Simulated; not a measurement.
# H₂ on a two-dimensional sheet of GaP of the honeycomb type: a line through a two-coordinate scan, part 3 of 3

Aim: follow the energy of H₂ on a two-dimensional sheet of GaP of the honeycomb type (8 atoms of substrate and one adsorbate in a 2 × 2 cell) along one coordinate, distance H9-H10, with the other held at height of the H2 axis above the plane of Ga1 = 1.73 Å.

DFT PBE+D3(BJ), scalar-relativistic, plane waves, PAW.

**6. The run at (1.849 Å, 1.73 Å)**

Input file input.yaml:

```yaml
crystal:
  lattice:
    - [7.7624158695, 0.0, 0.0]
    - [-3.8812079347, 6.7224493377, 0.0]
    - [0.0, 0.0, 18.3968054313]
  atoms:
    - { symbol: Ga, position: [0.1666666667, 0.3333333333, 0.2389983113] }
    - { symbol: Ga, position: [0.1666666667, 0.8333333333, 0.2389983113] }
    - { symbol: Ga, position: [0.6666666667, 0.3333333333, 0.2389983113] }
    - { symbol: Ga, position: [0.6666666667, 0.8333333333, 0.2389983113] }
    - { symbol: P, position: [0.3333333333, 0.1666666667, 0.2174290539] }
    - { symbol: P, position: [0.3333333333, 0.6666666667, 0.2174290539] }
    - { symbol: P, position: [0.8333333333, 0.1666666667, 0.2174290539] }
    - { symbol: P, position: [0.8333333333, 0.6666666667, 0.2174290539] }
    - { symbol: H, position: [0.4312378604, 0.5687621396, 0.3330363771] }
    - { symbol: H, position: [0.5687621396, 0.4312378604, 0.3330363771] }
basis:
  ecutwfc: 420
kpoints:
  mp_grid: { grid: [6, 6, 1] }
hamiltonian:
  xc: pbe
  pseudopotentials: { kind: paw, paw: { folder: soft_1 } }
  dispersion: d3bj
scf:
  occupations: { method: gaussian, width: 0.05 }
output:
  forces: true
  eigenvalues: true
  write_density: true
  write_potential: true
  elf: true
  volumetric_format: npy
efield:
  axis: 3
  dipole_correction: true
  ramp_width: 0.04
```

Started as:

```sh
$ dft run input.yaml --threads 1 --pin off --max-ram 3072MiB --backend cpu --events-out ev --progress --plain --runs-dir out
```

Log:

```text
[... 39 lines left out ...]
SCF 1 converged in 11 iterations: F = -18184.315036 eV  dr2 = 5.22e-8
SCF converged after 11 iterations
Free energy (F): -18184.315036 eV
Harris-Foulkes:  -18184.315037 eV  (|F-HF|=5.46e-8)
Internal energy: -18184.315036 eV  (E = F + TS)
E sigma→0 (E₀):  -18184.315036 eV
Fermi energy:    -2.834771 eV
Dipole field:    D = 0.005707 V/Å  (p = 0.030279 e·Å, saw-weighted, corrected)
Work function:   Φ+ = 4.9317 eV   Φ− = 5.0366 eV
Levels:          The Fermi level and band energies are counted from a zero that moves with the ramp; work functions are not
--- Per-component energies (eV) ---
  E_band       = -980.790147
  E_kinetic    = 735.890608
  E_local      = -29464.004680  (includes V_loc(G=0)·N_el)
  E_nonlocal   = -243.315412
  E_hartree    = 15061.494577
  E_xc         = -555.242312
  E_vxc        = -480.493055  (∫ρ·V_xc dr)
  E_paw        = -10195.304316  (= ΣΔE_a)
  E_vpaw       = -1652.169833  (= ΣTr[D̂ρ^β])
  E_aug_tail   = -0.002260  (compensation charges beyond the density's cutoff)
  E_efield     = 0.000086  (sawtooth field / dipole correction)
  E_vefield    = 0.307256  (∫n·V_field dr)
  E_ewald      = 6477.366838
  E_disp       = -1.198166  (pairwise vdW)
  E_smearing   = -0.000000  (= −TS)
  E_closure    = -0.000000  (closes the sum)
  Σ components = -18184.315036   (vs F -18184.315036, Δ=0.00e0)
--- Forces (eV/Å), atoms counted from 1 ---
  atom   1  Ga     0.13867421    -0.30603154     0.11582637
  atom   2  Ga    -0.45950306     0.26529421    -0.09878834
  atom   3  Ga    -0.41218177     0.23797325     0.80630900
  atom   4  Ga     0.33436820     0.03292038     0.11582637
  atom   5  P     -0.06521600    -0.37652041    -0.30608563
  atom   6  P      0.18321448    -0.10577893     0.28461248
  atom   7  P     -0.01153608     0.00666036    -0.04133532
  atom   8  P      0.29346824     0.24473892    -0.30608563
  atom   9  H      1.23874119    -0.71518756    -0.32139997
  atom  10  H     -1.24002447     0.71592846    -0.24892749
  max |Σ_I F_I| component: 4.82e-5 eV/Å
--- Band table (eV; the first three rows and the last of 13) ---
  k-point 0: bands = ["-18.0745", "-18.0263", "-18.0168", "-18.0072", "-17.9566", "-17.9443", "-17.9270", "-17.9187", "-17.8988", "-17.8981", "-17.8958", "-17.8911", "-17.8653", "-17.8318", "-17.8181", "-17.7726", "-17.7625", "-17.7458", "-17.6940", "-17.6755", "-14.6107", "-13.0620", "-12.8055", "-12.7600", "-9.8225", "-9.7593", "-9.6770", "-6.6535", "-5.6224", "-5.4741", "-5.3833", "-4.6740", "-4.4378", "-3.9693", "-3.9687", "-3.8846", "-3.7234", "-2.1669", "-1.7740", "-1.5006", "-1.4050", "-1.0168", "-0.8604", "-0.3888", "0.0350", "1.2782", "1.3360"]
  k-point 1: bands = ["-18.0709", "-18.0260", "-18.0142", "-18.0054", "-17.9576", "-17.9465", "-17.9265", "-17.9174", "-17.9002", "-17.8976", "-17.8961", "-17.8907", "-17.8670", "-17.8312", "-17.8188", "-17.7740", "-17.7631", "-17.7474", "-17.6944", "-17.6758", "-14.5407", "-13.1753", "-12.8859", "-12.8095", "-9.6937", "-9.6020", "-9.3967", "-6.6574", "-5.8492", "-5.7723", "-5.4209", "-4.8408", "-4.5990", "-4.4314", "-4.1039", "-3.9636", "-3.5912", "-2.1182", "-1.3367", "-1.2445", "-1.1222", "-0.7025", "-0.4932", "-0.1840", "0.1213", "1.3007", "1.3392"]
  k-point 2: bands = ["-18.0627", "-18.0268", "-18.0074", "-18.0017", "-17.9596", "-17.9518", "-17.9256", "-17.9140", "-17.9034", "-17.8996", "-17.8945", "-17.8891", "-17.8708", "-17.8296", "-17.8203", "-17.7769", "-17.7644", "-17.7507", "-17.6952", "-17.6765", "-14.3360", "-13.5486", "-12.9710", "-12.8476", "-9.4385", "-9.3632", "-8.5491", "-6.8189", "-6.3931", "-6.2744", "-5.7607", "-5.2538", "-4.9559", "-4.5417", "-4.3504", "-4.0749", "-3.3649", "-2.0606", "-1.0424", "-0.9420", "-0.6032", "-0.2090", "0.2806", "0.6262", "0.6781", "1.4005", "1.6846"]
  k-point 12: bands = ["-18.0663", "-18.0181", "-18.0051", "-18.0007", "-17.9594", "-17.9411", "-17.9306", "-17.9162", "-17.9045", "-17.9005", "-17.8942", "-17.8907", "-17.8712", "-17.8344", "-17.8229", "-17.7769", "-17.7672", "-17.7480", "-17.6951", "-17.6770", "-14.0987", "-13.8672", "-13.0308", "-12.8300", "-9.2806", "-9.2542", "-7.5930", "-7.3383", "-6.8636", "-6.5623", "-5.9648", "-5.3908", "-4.9429", "-4.7220", "-4.3325", "-3.9106", "-3.2750", "-2.4107", "-0.9550", "-0.8131", "-0.7152", "0.1662", "0.9404", "1.1126", "1.7326", "1.7858", "1.9978"]
```

Wall time 65 s (1 thread of Arm Neoverse V2, shared host); peak memory 0.98 GiB.

Read from this run: gap on the mesh 0.85 eV; ionisation potential 5.36 eV (top face), 5.46 eV (bottom face); electron affinity 4.51 eV (top face), 4.61 eV (bottom face); dipole along +c 0.030 e·Å per cell.

The maps below are laid out on this run's own conventional cell (a, b, c = 13.445, 7.762, 18.397 Å).

Density in a lattice plane of the grid's cell (edges 13.44 and 18.40 Å, at 0.000 of the third edge), which holds Ga and P and H.

Ten even steps from ' ' (0.00 e/Å³) to '@' (29.80 e/Å³):
```
                                    
                                    
                                    
                                    
                                    
                                    
                                    
                                    
                                    
                                    
                                    
                                    
                                    
                                    
      @@                @@          
                                    
                                    
                                    
                                    
                                    
```
Columns run along the first of these edges and rows up along the second, over one cell in 18 and 20 even steps from the bottom left corner. Atoms in the plane (fractional): Ga at (0.17, 0.24), Ga at (0.67, 0.24), P at (0.33, 0.22), P at (0.83, 0.22), H at (0.43, 0.33), H at (0.57, 0.33).

ELF in the same plane.

Ten even steps from '0' (0.00) to '9' (1.00):
```
000000000000000000
000000000000000000
000000000000000000
000000000000000000
000000000000000000
000000000000000000
000000000000000000
000000000000000000
000000000000000000
000000000000000000
000000023233000000
000000299799200000
000100299899301210
013234458485235641
012028461012028572
012138172012138172
001127871000127971
000002320000003530
000000000000000000
000000000000000000
```
Columns run along the first of these edges and rows up along the second, over one cell in 18 and 20 even steps from the bottom left corner. Atoms in the plane (fractional): Ga at (0.17, 0.24), Ga at (0.67, 0.24), P at (0.33, 0.22), P at (0.83, 0.22), H at (0.43, 0.33), H at (0.57, 0.33).

Both are smooth fields of the valence electrons: close to the nuclei they are not physical.

Maxima of ELF outside the ion cores: 1.00 at H; 0.93 beside P, off the lines to its neighbours, 1.0 Å from P; 0.90 on the P–Ga line, 0.8 Å from P.

**7. Grid point (2.235 Å, 1.73 Å)**

Changes to input.yaml since step 6:

```diff
@@ -14,4 +14,4 @@
     - { symbol: P, position: [0.8333333333, 0.6666666667, 0.2174290539] }
-    - { symbol: H, position: [0.4312378604, 0.5687621396, 0.3330363771] }
-    - { symbol: H, position: [0.5687621396, 0.4312378604, 0.3330363771] }
+    - { symbol: H, position: [0.4168829735, 0.5831170265, 0.3330363771] }
+    - { symbol: H, position: [0.5831170265, 0.4168829735, 0.3330363771] }
 basis:
@@ -29,6 +29,2 @@
   eigenvalues: true
-  write_density: true
-  write_potential: true
-  elf: true
-  volumetric_format: npy
 efield:
```

Started as:

```sh
$ dft run input.yaml --threads 1 --pin off --max-ram 3072MiB --backend cpu --events-out ev --progress --plain --runs-dir out
```

Log (excerpt; [...] marks lines left out):

```text
Warning: RAYON_NUM_THREADS=1 ignored (pool sized by the plan → 1); use --threads N
[...]
Pseudopotentials: kind: paw
Pseudopotential: Ga, paw, valence charge 13, recommended cutoff 420 eV (normal), <dir>
Pseudopotential: P, paw, valence charge 5, recommended cutoff 420 eV (normal), <dir>
Pseudopotential: H, paw, valence charge 1, recommended cutoff 420 eV (normal), <dir>
Functional definition: PBE
[...]
Crystal: 10 atoms, lattice volume = 959.990 Å³
[...]
  atom   1  Ga     0.14677040    -0.48453830     0.12453249
  atom   2  Ga    -0.64460187     0.37216106    -0.12319078
  atom   3  Ga    -0.57490638     0.33192235     1.38523598
  atom   4  Ga     0.49300767     0.11516225     0.12453249
  atom   5  P     -0.14841677    -0.48998210    -0.40612860
  atom   6  P      0.24189557    -0.13965847     0.53808615
  atom   7  P      0.00831924    -0.00480311    -0.09162721
  atom   8  P      0.35012857     0.37352374    -0.40612860
[...]
--- Band table (eV; the first three rows and the last of 13) ---
[...]
```

Run time: 58 s. Hardware: 1 thread of Arm Neoverse V2, shared host; peak memory 0.98 GiB.

From the log: gap on the mesh 0.32 eV (a mesh can miss band crossings, so it may be none); dipole along +c -0.018 e·Å per cell.

**8. Grid point (2.650 Å, 1.73 Å)**

Changes to input.yaml since step 7:

```diff
@@ -14,4 +14,4 @@
     - { symbol: P, position: [0.8333333333, 0.6666666667, 0.2174290539] }
-    - { symbol: H, position: [0.4168829735, 0.5831170265, 0.3330363771] }
-    - { symbol: H, position: [0.5831170265, 0.4168829735, 0.3330363771] }
+    - { symbol: H, position: [0.4014496106, 0.5985503894, 0.3330363771] }
+    - { symbol: H, position: [0.5985503894, 0.4014496106, 0.3330363771] }
 basis:
```

Started as:

```sh
$ dft run input.yaml --threads 1 --pin off --max-ram 3072MiB --backend cpu --events-out ev --progress --plain --runs-dir out
```

Log (excerpt; [...] marks lines left out):

```text
Warning: RAYON_NUM_THREADS=1 ignored (pool sized by the plan → 1); use --threads N
[...]
Pseudopotentials: kind: paw
Pseudopotential: Ga, paw, valence charge 13, recommended cutoff 420 eV (normal), <dir>
Pseudopotential: P, paw, valence charge 5, recommended cutoff 420 eV (normal), <dir>
Pseudopotential: H, paw, valence charge 1, recommended cutoff 420 eV (normal), <dir>
Functional definition: PBE
[...]
Crystal: 10 atoms, lattice volume = 959.990 Å³
[...]
  atom   1  Ga     0.11277655    -0.72069454     0.07983141
  atom   2  Ga    -0.79781732     0.46062005    -0.13923022
  atom   3  Ga    -0.61467643     0.35488360     1.94943572
  atom   4  Ga     0.68052805     0.26267991     0.07983141
  atom   5  P     -0.24208404    -0.53785858    -0.48978345
  atom   6  P      0.24097746    -0.13912840     0.90937212
  atom   7  P      0.05680308    -0.03279528    -0.16641010
  atom   8  P      0.34475718     0.47858022    -0.48978345
[...]
--- Band table (eV; the first three rows and the last of 13) ---
[...]
```

It took 51 s on 1 thread of Arm Neoverse V2, shared host; peak memory 0.96 GiB.

From the log: gap on the mesh 0.17 eV (a mesh can miss band crossings, so it may be none); dipole along +c -0.034 e·Å per cell.

**9. What came out**

What follows sums up all 3 parts.

```
distance H9-H10 (Å)  step  energy (eV)  slope (eV per Å)  band gap on the k-mesh (eV)  dipole moment (e·Å)
              0.650     –         0.23              −4.9                         1.80                 0.25
              0.750     3         0.00              −0.2                         1.81                 0.24
              0.919     –         0.26               2.9                         1.82                 0.22
              1.181     4         1.24               3.9                         1.85                 0.18
              1.495     5         2.30               2.8                         1.56                 0.10
              1.849     6         3.03               1.4                         0.85                 0.03
              2.235     7         3.37               0.4                         0.32                −0.02
              2.650     8         3.39              −0.2                         0.17                −0.03
```

Energies count from the lowest point of the line. Rows without a step come from runs not printed here or follow by symmetry. Slopes come from the forces (and the stress, where the cell changes), not from differences of energies.

**Reading.** Along the line the energy is lowest at 0.750 Å. A fit to energies and slopes at the lowest point and its two neighbours puts the minimum at 0.7556 Å, with a curvature of about 30 eV per Å². The highest point computed, at 2.650 Å, lies 3.39 eV above the lowest. This is one cut through a surface in two coordinates; the map's lowest point lies off it. The gap on the mesh closes on part of the grid. The runs have no spin polarisation; an open-shell atom or a torn bond's fragment regains its moment more than about 2.3 Å from its partners, so points where that holds lie too high, by up to some tenths of an eV; an intact closed-shell molecule is not affected.

The gaps are Kohn-Sham values of a semilocal functional, not quasiparticle or optical gaps. Such gaps usually fall short of the measured ones.
